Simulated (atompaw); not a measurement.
# Tantalum: generating and testing a PAW (atompaw) potential

Do these settings give a usable potential? It is generated, then checked for scattering, ghosts and hardness.

Program: atompaw 4.2.0.5. Reference atom: LDA (PW92), scalar-relativistic, spherical and spin-unpolarised. All values are calculated.

### 1 The atom and the settings

The settings as typed:

- element: tantalum (Ta, Z = 73)
- type: PAW
- frozen core: [Xe] 4f14
- valence charge: 5
- reference configuration: 5d3 6s0 6p0 (charge +2)
- partial waves: 6s (bound, empty): rc 3.00 bohr; 6s channel at 0.1 Ry: rc 3.00 bohr; 6p (bound, empty): rc 3.00 bohr; 6p channel at -0.35 Ry: rc 3.00 bohr; 5d (bound): rc 1.80 bohr; 5d channel at -0.55 Ry: rc 1.80 bohr
- local potential: troulliermartins scheme with l = 3 at 0 Ry, radius 2.35 bohr
- core correction: smooth core density matched at 2.45 bohr
- augmentation charge: besselshape compensation charge, radius 2.45 bohr; PAW radius 3.00 bohr; waves and projectors: custom rrkj gramschmidtortho

The nodes and maxima of the atom's own shells, from an earlier all-electron run, set the scale for the radii.

All-electron outer shells of the reference configuration (LDA (PW92), scalar-relativistic, ld1.x):

```
shell  level (eV)  outermost node (bohr)  outermost maximum (bohr)
   4f      -40.64                      –                      0.44
   6s      -18.77                   1.31                      2.55
   5d      -18.63                   0.65                      1.56
   6p      -12.69                   1.56                      3.19
   5f       -4.30                   0.97                      5.39
```

### 2 Generation

The input, Ta.input:

```
Ta 73
LDA-PW scalarrelativistic loggrid 2001 logderivrange -3 5 201
6 6 5 4 0 0
6 0 0
6 1 0
5 2 3
0 0 0
c
c
c
c
c
v
c
c
c
c
v
c
c
v
c
2
3.00 2.45 2.35 2.45
y
0.1
n
y
-0.35
n
y
-0.55
n
custom rrkj gramschmidtortho besselshape
3 0 troulliermartins
3.00
3.00
3.00
3.00
1.80
1.80
PWSCFOUT
UPFDX 0.0125d0 UPFXMIN -7.d0 UPFZMESH 73.d0
END
```

On the command line:

```console
$ atompaw < Ta.input > Ta.log
```

What the program wrote to the file Ta (summary file):

```text
 Completed calculations for Ta (AE)

 Exchange-correlation type: LDA, Perdew-Wang correlation

 Radial integration grid is logarithmic 
 r0 =   9.3554737E-05 h =   6.8294958E-03   n =      2001 rmax =   8.0000000E+01

 Scalar relativistic calculation

 AEatom converged in  36 iterations
   nz     =  73.00
   delta  =       4.071622352550E-16

 All Electron Orbital energies:         
  n  l      occupancy      energy
  1  0      2.0000000E+00 -4.9487054E+03
  2  0      2.0000000E+00 -8.5128049E+02
  3  0      2.0000000E+00 -1.9586556E+02
  4  0      2.0000000E+00 -4.0804313E+01
  5  0      2.0000000E+00 -6.5329071E+00
  6  0      0.0000000E+00 -1.3792609E+00
  2  1      6.0000000E+00 -7.4642194E+02
  3  1      6.0000000E+00 -1.6468326E+02
  4  1      6.0000000E+00 -3.0570882E+01
  5  1      6.0000000E+00 -4.0597126E+00
  6  1      0.0000000E+00 -9.3276037E-01
  3  2      1.0000000E+01 -1.2823921E+02
  4  2      1.0000000E+01 -1.7472519E+01
  5  2      3.0000000E+00 -1.3693015E+00
  4  3      1.4000000E+01 -2.9872548E+00

 Total energy
   Total                    :   -31188.92522459544125

 ---
 Completed calculations for Ta (SC)

 Exchange-correlation type: LDA, Perdew-Wang correlation

 Radial integration grid is logarithmic 
 r0 =   9.3554737E-05 h =   6.8294958E-03   n =      2001 rmax =   8.0000000E+01

 Scalar relativistic calculation

 SCatom converged in   1 iterations
   nz     =  73.00
   delta  =       8.769854788560E-17

 Valence Electron Orbital energies:         
  n  l      occupancy      energy
   6  0      0.0000000E+00 -1.3792609E+00
   6  1      0.0000000E+00 -9.3276037E-01
   5  2      3.0000000E+00 -1.3693015E+00

 Total energy
   Total                    :   -31188.92522459546672
   Valence                  :     -615.27453825969462

 PAW parameters: 
       lmax =            2
         rc =    3.0157205243774672     
        irc =         1521
   rc_shape =    2.4570141497412199     
    rc_vloc =    2.3583642982860913     
    rc_core =    2.4570141497412199     
   Vloc: Norm-conserving Troullier-Martins with l= 3;e=   0.0000E+00
   Projector type: RRKJ pseudization + Gram-Schmidt ortho.
   Bessel compensation charge shape zeroed at   2.4570E+00

 Number of basis functions     6
 No.   n  nodes  l      Energy         Cp coeff         Occ
  1    6    5    0   -0.1379261E+01  0.1000000E+01  0.0000000E+00
  2  999    6    0    0.1000000E+00  0.1945854E-01  0.0000000E+00
  3    6    4    1   -0.9327604E+00  0.1000000E+01  0.0000000E+00
  4  999    5    1   -0.3500000E+00  0.9372681E-02  0.0000000E+00
  5    5    2    2   -0.1369302E+01  0.1000000E+01  0.3000000E+01
  6  999    3    2   -0.5500000E+00 -0.9104293E-01  0.0000000E+00

 Eigenvalues of overlap operator (in the basis of projectors):
    1        1.14906552E-03
    2        4.85752287E-01
    3        5.54034193E-01
    4        1.62277297E+00
    5        4.10570773E+00
    6        1.80754643E+01

 Orbital leakage outside PAW augmentation regions
   orb  is_core?  %out_of_sphere
   1 0    T           0.00
   2 0    T           0.00
   3 0    T           0.00
   4 0    T           0.00
   5 0    T           0.02
   6 0    F          39.82
   2 1    T           0.00
   3 1    T           0.00
   4 1    T           0.00
   5 1    T           0.29
   6 1    F          66.91
   3 2    T           0.00
   4 2    T           0.00
   5 2    F          11.01
   4 3    T           0.02

 Summary of PAW energies
   Total valence energy     :   -615.27454029770115
   Smooth energy            :     14.41777053360993
   One center               :   -629.69231083131103
   Smooth kinetic           :      9.85181867400903
   Vloc energy              :     -1.80260507373294
   Smooth exch-corr         :     -3.60320687314763
   One-center xc            :   -607.38123170236167
```

It took 7.8 s on 1 thread, shared host.

Partial waves on a coarse radial grid (AE all-electron, PS pseudo):

```tsv
r (bohr)	5d AE	5d PS
0.115	0.2172	0.0020
0.231	-0.0501	0.0154
0.346	-0.3049	0.0489
0.462	-0.2956	0.1076
0.577	-0.1302	0.1899
0.692	0.0797	0.2905
0.808	0.2787	0.4007
0.923	0.4413	0.5079
1.038	0.5652	0.6025
1.154	0.6540	0.6778
1.269	0.7117	0.7288
1.385	0.7454	0.7571
1.500	0.7598	0.7662
1.615	0.7597	0.7618
1.731	0.7485	0.7487
1.846	0.7293	0.7293
1.962	0.7040	0.7040
2.077	0.6748	0.6748
2.192	0.6429	0.6429
2.308	0.6091	0.6091
2.423	0.5747	0.5747
2.538	0.5401	0.5401
2.654	0.5056	0.5056
2.769	0.4720	0.4720
2.885	0.4392	0.4392
3.000	0.4078	0.4078
```

### 3 Logarithmic derivatives

Taken from the files of the generation run. The phase is arctan(r·u′/u) with u = r·R, unwrapped, with energies in Ry. A pole is an energy at which the radial function vanishes at the test radius. The pseudo phase is shifted by a multiple of π to meet the all-electron one at the reference energy. Levels narrower than the energy grid can be missing from the poles. Where the grid stepped over a known ghost or core level, its pole and its step of π were put in at the level's energy. The last column is the largest difference on the grid between −1 and +1 Ry.

| channel | radius (bohr) | reference (Ry) | poles AE | poles PS | window around the reference with phases within 0.05 rad (Ry) | largest difference near zero (rad) |
| --- | --- | --- | --- | --- | --- | --- |
| s | 3.02 | -1.38 | -0.00 | -0.00 | below 2.5 | 0.000 |
| p | 3.02 | -0.93 | 1.30 | -1.18, 1.30 | -1.2 to 3.4 | 0.001 |
| d | 3.02 | -1.37 | -1.04, 3.61 | -1.04, 3.54 | the whole range | 0.005 |

Phases (rad) along the scan:

```tsv
E (Ry)	d AE	d PS	s AE	s PS
-3.00	1.318	1.318	1.251	1.252
-2.52	1.264	1.264	1.150	1.150
-2.04	1.134	1.134	0.889	0.889
-1.56	0.087	0.087	-0.168	-0.168
-1.08	-1.544	-1.544	-1.188	-1.188
-0.60	-1.738	-1.738	-1.444	-1.444
-0.12	-1.873	-1.873	-1.552	-1.552
0.36	-2.097	-2.097	-1.620	-1.620
0.84	-2.790	-2.795	-1.676	-1.676
1.32	-4.005	-4.011	-1.737	-1.738
1.80	-4.407	-4.412	-1.821	-1.825
2.28	-4.554	-4.557	-1.974	-1.995
2.76	-4.631	-4.635	-2.401	-2.568
3.24	-4.681	-4.686	-3.635	-3.972
3.72	-4.721	-4.727	-4.276	-4.423
4.20	-4.756	-4.765	-4.471	-4.570
4.68	-4.792	-4.807	-4.561	-4.649
```

### 4 Cutoff and ghost test in a Bessel basis

This step uses the generator's waves and projectors in a separate script. Basis: spherical Bessel functions vanishing at 20 bohr, q² up to the cutoff; potential fixed at the reference.

All-electron valence levels (Ry): 6s -1.3793, 6p -0.9328, 5d -1.3693. The lowest levels of each channel (Ry) by cutoff; the last column sums, over occupied levels, occupation times the distance from the level at 400 Ry. A positive value at high cutoff is not a bound level.

```tsv
cutoff (Ry)	s #1	s #2	p #1	p #2	d #1	f #1	Σ f·Δε (mRy)
8	-2.4508	-1.3792	-0.9327	-0.3904	-1.0770	-0.3143	876.8
10	-3.8720	-1.3792	-0.9327	-0.3904	-1.1558	-0.3148	640.4
15	-5.3348	-1.3793	-0.9328	-0.7527	-1.2803	-0.3156	267.0
18	-5.6286	-1.3793	-0.9467	-0.9327	-1.3343	-0.3158	105.0
25	-5.6994	-1.3793	-1.1438	-0.9328	-1.3631	-0.3161	18.5
30	-5.7046	-1.3793	-1.1706	-0.9328	-1.3682	-0.3161	3.2
35	-5.7048	-1.3793	-1.1759	-0.9328	-1.3690	-0.3162	0.8
40	-5.7055	-1.3793	-1.1761	-0.9328	-1.3690	-0.3162	0.7
45	-5.7064	-1.3793	-1.1762	-0.9328	-1.3691	-0.3162	0.6
400	-5.7080	-1.3793	-1.1769	-0.9328	-1.3693	-0.3162	0.0
```

The sum stays within 10 mRy from 30 Ry and within 1 mRy from 35 Ry. The sum leaves out empty levels, which can need more. Ghost test: ghost states, bound below the all-electron valence or empty levels of the same l: s at -77.7 eV, p at -16.0 eV.

### 5 What came out

```
                                                quantity                           value
               cutoffs for 10 and 1 mRy, occupied levels                 30 Ry and 35 Ry
                                            bound ghosts  s at -77.66 eV, p at -16.01 eV
largest phase difference near zero energy, channels read                       0.005 rad
         lowest eigenvalue of the overlap (Bessel basis)                       0.204 (s)
        share of valence orbitals outside the PAW sphere       6s 40 %, 6p 67 %, 5d 11 %
                                                UPF file                         written
```

**Reading.** It has a bound ghost (s, p), a state that the atom doesn't have, and that rules the file out. It counts as soft on the atom at that tolerance, with 30 Ry needed at the looser tolerance. Near zero energy the phases of the channels with partial waves agree within 0.005 rad. The pseudo curves have a pole with no partner nearby in the atom's: p at -1.18 Ry. These are tests on the free atom; a crystal test is still owed.
